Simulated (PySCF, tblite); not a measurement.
**C₄H₁₁GeO radical: geometry, infrared bands and EPR parameters**

Wanted: the infrared bands and EPR parameters of C₄H₁₁GeO radical (`C[C@@H]([CH]O)[CH2][GeH3]`), by calculation.

Programs: tblite 0.8.0 and PySCF 2.14.0, with density-fitted response routines of our own. Each step states its level of theory. These are calculated values for one molecule in the gas phase, unless marked as measured. Atoms count from 0, in the outputs and in this text.

## 1. The molecule as given

17 atoms, charge 0, multiplicity 2; geometry from: force field or distance geometry start.

Bonds of the start (Å): C0–C1 1.53, C1–C2 1.48, C2–O3 1.40, C1–C4 1.49, C4–Ge5 1.93, C0–H6 1.12, C0–H7 1.10, C0–H8 1.12, C1–H9 1.11, C2–H10 1.10, O3–H11 0.98, C4–H12 1.12, C4–H13 1.12, Ge5–H14 1.54, Ge5–H15 1.56, Ge5–H16 1.54.

## 2. Relaxing the molecule with GFN2-xTB

What the job is given:

```
{"job": {"kind": "relax", "xc": "GFN2-xTB", "basis": "xTB"}, "charge": 0, "multiplicity": 2}
C     -0.623300    -0.765200     1.168300
C     -0.521900    -0.534300    -0.339700
C     -1.868900    -0.153900    -0.824300
O     -2.333200     1.012800    -0.212600
C      0.467800     0.558100    -0.553900
Ge     2.199400     0.075100     0.160800
H     -1.605400    -0.366900     1.522700
H      0.205200    -0.321800     1.742600
H     -0.653800    -1.877300     1.329900
H     -0.177500    -1.465700    -0.838100
H     -1.977500    -0.167100    -1.915300
H     -1.908500     1.819900    -0.577900
H      0.156700     1.529600    -0.097800
H      0.617700     0.776600    -1.641500
H      2.472300    -1.414500    -0.118500
H      3.298700     0.977900    -0.490500
H      2.245000     0.328600     1.675800
```

Started as:

```bash
$ OMP_NUM_THREADS=1 python probes_run.py task.json out
```

This one command runs all jobs of the session in turn.

Log:

```text
step      E/eV     max force
  0    -545.40871    2.205
  1    -545.61073    1.101
  2    -545.68997    0.627
  3    -545.73750    0.567
  4    -545.76943    0.392
  5    -545.78870    0.393
  6    -545.80393    0.331
  7    -545.81964    0.424
  8    -545.83746    0.436
  9    -545.85207    0.361
 10    -545.86070    0.191
 11    -545.86611    0.174
 12    -545.87244    0.257
 13    -545.88061    0.288
 14    -545.88829    0.269
 15    -545.89297    0.131
 16    -545.89533    0.104
 17    -545.89733    0.118
 18    -545.89993    0.173
 19    -545.90282    0.164
 20    -545.90570    0.130
 21    -545.90842    0.112
 22    -545.91093    0.123
 23    -545.91291    0.103
 24    -545.91445    0.097
 25    -545.91600    0.108
 26    -545.91802    0.112
 27    -545.92058    0.131
 28    -545.92319    0.113
 29    -545.92547    0.111
 30    -545.92785    0.124
 31    -545.93123    0.187
 32    -545.93681    0.242
 33    -545.94619    0.344
 34    -545.96148    0.527
 35    -545.98713    0.619
 36    -546.01402    0.689
 37    -545.97634    1.976
 38    -546.07022    0.556
 39    -546.09525    0.341
 40    -546.13365    0.865
 41    -546.15098    0.561
 42    -546.17838    0.279
 43    -546.19729    0.253
 44    -546.19910    0.713
 45    -546.20534    0.614
 46    -546.21304    0.198
 47    -546.21622    0.128
 48    -546.22212    0.229
 49    -546.22529    0.159
 50    -546.22795    0.120
 51    -546.23092    0.155
 52    -546.23404    0.162
 53    -546.23721    0.267
 54    -546.23966    0.115
 55    -546.24127    0.068
 56    -546.24185    0.056
 57    -546.24259    0.057
 58    -546.24329    0.066
 59    -546.24415    0.058
 60    -546.24474    0.058
 61    -546.24524    0.058
 62    -546.24586    0.057
 63    -546.24681    0.063
 64    -546.24820    0.099
 65    -546.24995    0.123
 66    -546.25167    0.108
 67    -546.25302    0.078
 68    -546.25400    0.073
 69    -546.25487    0.062
 70    -546.25567    0.075
 71    -546.25637    0.074
 72    -546.25691    0.052
 73    -546.25742    0.066
 74    -546.25810    0.120
 75    -546.25908    0.121
 76    -546.26028    0.109
 77    -546.26136    0.076
 78    -546.26212    0.088
 79    -546.26288    0.075
 80    -546.26371    0.072
 81    -546.26456    0.058
 82    -546.26512    0.054
 83    -546.26568    0.057
 84    -546.26620    0.051
 85    -546.26663    0.051
 86    -546.26702    0.052
 87    -546.26745    0.054
 88    -546.26833    0.058
 89    -546.26913    0.071
 90    -546.27050    0.082
 91    -546.27195    0.078
 92    -546.27319    0.133
 93    -546.27355    0.114
 94    -546.27480    0.120
 95    -546.27579    0.086
 96    -546.27709    0.071
 97    -546.27853    0.066
 98    -546.27945    0.086
 99    -546.28098    0.107
100    -546.28223    0.112
101    -546.28316    0.075
102    -546.28356    0.040
103    -546.28376    0.036
104    -546.28391    0.027
105    -546.28406    0.028
106    -546.28421    0.031
107    -546.28435    0.031
108    -546.28446    0.030
109    -546.28455    0.033
110    -546.28463    0.032
111    -546.28469    0.028
112    -546.28475    0.018
113    -546.28481    0.017
114    -546.28485    0.018
115    -546.28489    0.016
116    -546.28494    0.015
117    -546.28500    0.019
118    -546.28507    0.021
119    -546.28514    0.019
120    -546.28519    0.015
121    -546.28523    0.018
122    -546.28527    0.017
123    -546.28532    0.016
124    -546.28540    0.019
125    -546.28550    0.020
126    -546.28559    0.024
127    -546.28568    0.030
128    -546.28579    0.031
129    -546.28597    0.032
130    -546.28619    0.029
131    -546.28637    0.025
132    -546.28649    0.023
133    -546.28657    0.025
134    -546.28666    0.024
135    -546.28674    0.017
136    -546.28679    0.012
137    -546.28682    0.014
138    -546.28684    0.013
139    -546.28686    0.012
140    -546.28690    0.013
141    -546.28692    0.012
142    -546.28696    0.011
143    -546.28699    0.011
144    -546.28702    0.011
145    -546.28705    0.014
146    -546.28707    0.014
147    -546.28710    0.010
```

Relaxation path: (not every step is listed)

```csv
step,energy from step 0 (eV),largest force (eV/Å)
0,0.0000,2.2050
1,-0.2020,1.1013
2,-0.2813,0.6269
3,-0.3288,0.5668
4,-0.3607,0.3924
5,-0.3800,0.3930
6,-0.3952,0.3305
7,-0.4109,0.4238
8,-0.4287,0.4360
21,-0.4997,0.1125
34,-0.5528,0.5273
47,-0.8075,0.1277
60,-0.8360,0.0575
73,-0.8487,0.0658
86,-0.8583,0.0524
99,-0.8723,0.1071
112,-0.8760,0.0182
125,-0.8768,0.0198
138,-0.8781,0.0132
142,-0.8782,0.0114
143,-0.8783,0.0107
144,-0.8783,0.0115
145,-0.8783,0.0142
146,-0.8784,0.0136
147,-0.8784,0.0102
```

Distances of close pairs at the start and the end, largest changes first:

```
   bond  before (Å)  after (Å)  change (Å)
Ge5–H15       1.565      1.496      -0.069
  C1–C4       1.490      1.546      +0.056
Ge5–H14       1.540      1.496      -0.044
 C4–Ge5       1.935      1.976      +0.041
Ge5–H16       1.537      1.497      -0.040
  C0–H8       1.124      1.089      -0.035
  C2–O3       1.397      1.369      -0.027
 C4–H13       1.119      1.092      -0.027
```

The end geometry stands in the next job.

## 3. Infrared spectrum with GFN2-xTB

What the job is given:

```
{"job": {"kind": "ir", "xc": "GFN2-xTB", "basis": "xTB"}, "charge": 0, "multiplicity": 2}
C     -0.721390    -0.626917     1.156652
C     -0.514346    -0.462375    -0.349799
C     -1.767108    -0.088086    -1.057900
O     -2.633049     0.842704    -0.549102
C      0.586102     0.585824    -0.631346
Ge     2.341661     0.145836     0.161353
H     -0.856140     0.338326     1.645870
H      0.156959    -1.097571     1.596922
H     -1.585507    -1.257337     1.360325
H     -0.174458    -1.418910    -0.764785
H     -1.822806    -0.145337    -2.131076
H     -2.497183     0.905744     0.403880
H      0.257183     1.563023    -0.270482
H      0.713485     0.678121    -1.712313
H      2.660295    -1.303298    -0.028838
H      3.445198     0.933136    -0.471126
H      2.404106     0.419148     1.631856
```

Log:

```text
mode    cm-1     km/mol
  1      58.1      0.85
  2      77.5      1.43
  3     126.1      0.80
  4     160.8      1.94
  5     223.7     11.82
  6     250.3      5.69
  7     285.8     10.71
  8     360.5     17.63
  9     413.2     21.24
 10     456.3     38.81
 11     490.0     93.40
 12     528.3     43.49
 13     596.1     53.19
 14     661.2     34.98
 15     770.7    183.15
 16     779.6    392.37
 17     861.1     61.84
 18     865.6     98.86
 19     880.3     65.94
 20     931.0     14.64
 21    1015.0     10.70
 22    1065.0     21.27
 23    1081.7     33.01
 24    1127.9     89.83
 25    1181.9      9.44
 26    1202.3      9.96
 27    1244.9      5.95
 28    1294.2      4.47
 29    1320.3      7.19
 30    1367.8    181.39
 31    1403.2      3.72
 32    1456.8      0.87
 33    1493.7      3.83
 34    1501.3      2.79
 35    1975.6    144.45
 36    2060.9    483.00
 37    2068.1    485.08
 38    2907.0     34.44
 39    2944.2     47.84
 40    2959.5     26.98
 41    2992.8     46.63
 42    3008.6     29.60
 43    3022.5     28.14
 44    3114.1     34.52
 45    3516.5     22.62
```

The strongest bands and the atoms that carry them (share of the mass-weighted mode):

```csv
cm⁻¹,km/mol,atoms
490,93.4,"H15 35 %, H14 16 %, H16 10 %"
771,183.2,"C4 22 %, H12 20 %, H13 18 %, H16 13 %"
780,392.4,"H14 33 %, H15 26 %, H16 20 %"
866,98.9,"H14 43 %, H15 28 %, H16 15 %"
1368,181.4,"C2 49 %, H10 19 %, O3 14 %"
1976,144.4,"H16 38 %, H15 33 %, H14 29 %"
2061,483.0,"H16 58 %, H15 34 %"
2068,485.1,"H14 63 %, H15 32 %"
```

## 4. g tensor and hyperfine couplings: B3LYP/def2-TZVP-core+pcH-1

Same as in step 3 but for these lines:

```diff
@@ -1,2 +1,2 @@
-{"job": {"kind": "ir", "xc": "GFN2-xTB", "basis": "xTB"}, "charge": 0, "multiplicity": 2}
+{"job": {"kind": "epr", "basis": "pcH-1"}, "charge": 0, "multiplicity": 2}
 C     -0.721390    -0.626917     1.156652
```

Method: UKS B3LYP, def2-TZVP-core on Ge, pcH-1 on C H O, non-relativistic, mean-field spin-orbit, GIAO.

Log:

```text
UKS, coarse grid
  cycle   1  E = -2311.14204316  |g| = 1.39e+00
  cycle   2  E = -2311.01833712  |g| = 1.08e+00
  cycle   3  E = -2311.22958879  |g| = 4.42e-01
  cycle   4  E = -2311.28139333  |g| = 1.13e-01
  cycle   5  E = -2311.28495411  |g| = 2.26e-02
  cycle   6  E = -2311.28511635  |g| = 6.08e-03
  cycle   7  E = -2311.28513269  |g| = 1.78e-03
  cycle   8  E = -2311.28513493  |g| = 5.88e-04
UKS, final grid
  cycle   1  E = -2311.28513709  |g| = 6.85e-04
  cycle   2  E = -2311.28513690  |g| = 9.51e-04
  cycle   3  E = -2311.28513733  |g| = 9.34e-05
  cycle   4  E = -2311.28513733  |g| = 4.79e-05
  cycle   5  E = -2311.28513733  |g| = 2.45e-05
E = -2311.28513733 Eh   <S^2> = 0.7535 (exact 0.7500)
g shifts (ppm)      1          2          3
  rmc          -200       -200       -200
  gc             -1         41         24
  oz_so         105        883       2508
  total         -96        725       2333
hyperfine (MHz)  atom isotope    a_iso     a_fc   dipolar eigenvalues
    0   13C      14.43      14.43     -1.57     -1.54      3.11
    1   13C     -14.07     -14.07     -1.90     -1.74      3.64
    2   13C     145.58     145.60    -76.79    -75.26    152.04
    3   17O     -20.74     -20.80    -66.34     31.89     34.45
    4   13C      78.54      78.57     -4.87     -4.59      9.47
    5  73Ge     -10.93     -11.04     -1.97      0.92      1.05
    6    1H      -1.46      -1.47     -2.57     -2.36      4.92
    7    1H      -0.43      -0.43     -1.76     -1.62      3.38
    8    1H      -1.70      -1.71     -4.07     -2.99      7.06
    9    1H      24.61      24.61     -6.30     -4.42     10.72
   10    1H     -45.01     -45.04    -34.97     -1.90     36.87
   11    1H     -10.65     -10.69    -13.68     -9.11     22.79
   12    1H      -3.53      -3.53     -4.69     -1.65      6.33
   13    1H       1.02       1.02     -5.27     -1.95      7.22
   14    1H      -1.14      -1.14     -0.98     -0.51      1.49
   15    1H       7.80       7.80     -0.78     -0.42      1.20
   16    1H       0.22       0.22     -0.83     -0.55      1.38
```

Run time: 3.3 min. Hardware: 1 thread of Arm Neoverse V2, shared host; peak memory 1.3 GiB.

Principal g values 2.00222, 2.00304, 2.00465; g(iso) = 2.00331, against 2.00232 for a free electron.

Mean a(iso) over the nuclei that a row names, and the largest dipolar term of the row (other rows stand at the frozen geometry):

```csv
nuclei,isotope,a(iso) (MHz),"a(iso) (G, at g = 2.0023)",largest dipolar term (MHz)
C2,13C,145.6,51.9,152.0
C4,13C,78.5,28.0,9.5
H10,1H,-45.0,-16.1,36.9
H9,1H,24.6,8.8,10.7
O3,17O,-20.7,-7.4,-66.3
C0,13C,14.4,5.2,3.1
C1,13C,-14.1,-5.0,3.6
Ge5,73Ge,-10.9,-3.9,-2.0
H11,1H,-10.7,-3.8,22.8
H12,1H,-3.5,-1.3,6.3
"H14, H15, H16",1H,2.3,0.8,1.5
"H6, H7, H8",1H,-1.2,-0.4,7.1
H13,1H,1.0,0.4,7.2
```

Mulliken spin populations:

C0 0.00; C1 -0.05; C2 0.89; O3 0.12; C4 0.04; Ge5 0.02; H6 0.00; H7 0.00; H8 0.00; H9 0.01; H10 -0.04; H11 0.00; H12 -0.01; H13 0.00; H14 0.00; H15 0.00; H16 0.00

In first order the couplings over 0.8 MHz of 1H give 512 distinct lines over 34.0 G, if the averaged nuclei exchange fast; the same motion can average rows kept apart here too.

Orbitals, density, ELF and potential are computed afterwards from the orbital file.

ELF in a plane through or near 5 of the atoms.

Values, 10 rows by 14 columns:
```
0.00 0.00 0.00 0.00 0.00 0.00 0.00 0.00 0.00 0.00 0.00 0.00 0.00 0.00
0.00 0.00 0.00 0.00 0.00 0.00 0.01 0.01 0.02 0.01 0.00 0.00 0.00 0.00
0.00 0.00 0.00 0.01 0.01 0.01 0.98 0.53 0.87 0.96 0.07 0.00 0.00 0.00
0.00 0.00 0.01 0.06 0.12 0.02 0.99 0.80 0.99 0.98 0.04 0.00 0.00 0.00
0.00 0.00 0.03 0.39 0.43 0.25 0.03 0.84 0.56 0.05 0.04 0.00 0.00 0.00
0.00 0.01 0.09 0.36 0.21 0.29 0.38 0.14 0.87 0.76 0.31 0.04 0.00 0.00
0.00 0.02 0.45 0.59 0.25 0.27 0.64 0.19 0.55 0.80 0.22 0.01 0.00 0.00
0.00 0.00 0.21 0.37 0.03 0.15 0.98 0.24 0.53 0.99 0.49 0.00 0.00 0.00
0.00 0.00 0.00 0.01 0.00 0.03 0.71 0.04 0.04 0.55 0.08 0.00 0.00 0.00
0.00 0.00 0.00 0.00 0.00 0.00 0.00 0.00 0.00 0.00 0.00 0.00 0.00 0.00
```
The map spans 12.0 Å across and 9.0 Å up, centred on the molecule. Atoms in the plane (x, y in Å): C1 (0.5, -0.1), C2 (1.9, -0.8), H7 (-0.3, 1.9), H8 (1.5, 1.9), H10 (2.0, -1.8).

On the surface of density 0.002 e/bohr³ the electrostatic potential runs from -1.33 V near O3 to 2.06 V near H11.

The spin density lies nearest to C2 61 %; O3 15 %; H10 8 %.

## 5. Outcome

| quantity | value |
| --- | --- |
| strongest single infrared mode (GFN2-xTB) | 2068 cm⁻¹, 485 km/mol |
| zero-point energy (GFN2-xTB) | 83.1 kcal/mol |
| g(iso) (B3LYP) | 2.00331 |
| ⟨S²⟩ | 0.753 (exact 0.75) |
| largest a(iso) (averaged by class) | 13C on C2, 145.6 MHz |
| potential on the surface of density 0.002 e/bohr³, 1st and 99th percentile | -1.33 V and 2.06 V |

In words: The optimisation took 147 steps and gained 0.878 eV; among the close pairs (by a distance rule), Ge5–H15 changed most, from 1.565 to 1.496 Å. All 45 modes are real, so the xTB geometry is a minimum. The strongest single mode, at 2068 cm⁻¹, moves mainly H14 and H15. GFN2-xTB is a fitted tight-binding method: band positions and strengths are rough. Its intensities can rank the bands wrongly. Most of the unpaired spin sits on C2 (0.89 e). The isotropic g lies 1.0 ppt above the free-electron value. The hyperfine terms hold no scalar relativity, which the heavier nuclei need. These values are for one conformer; the search (at its own cheap level) found 2 more, at 0.89, 0.91 kcal/mol, and measured spectra average over such forms.
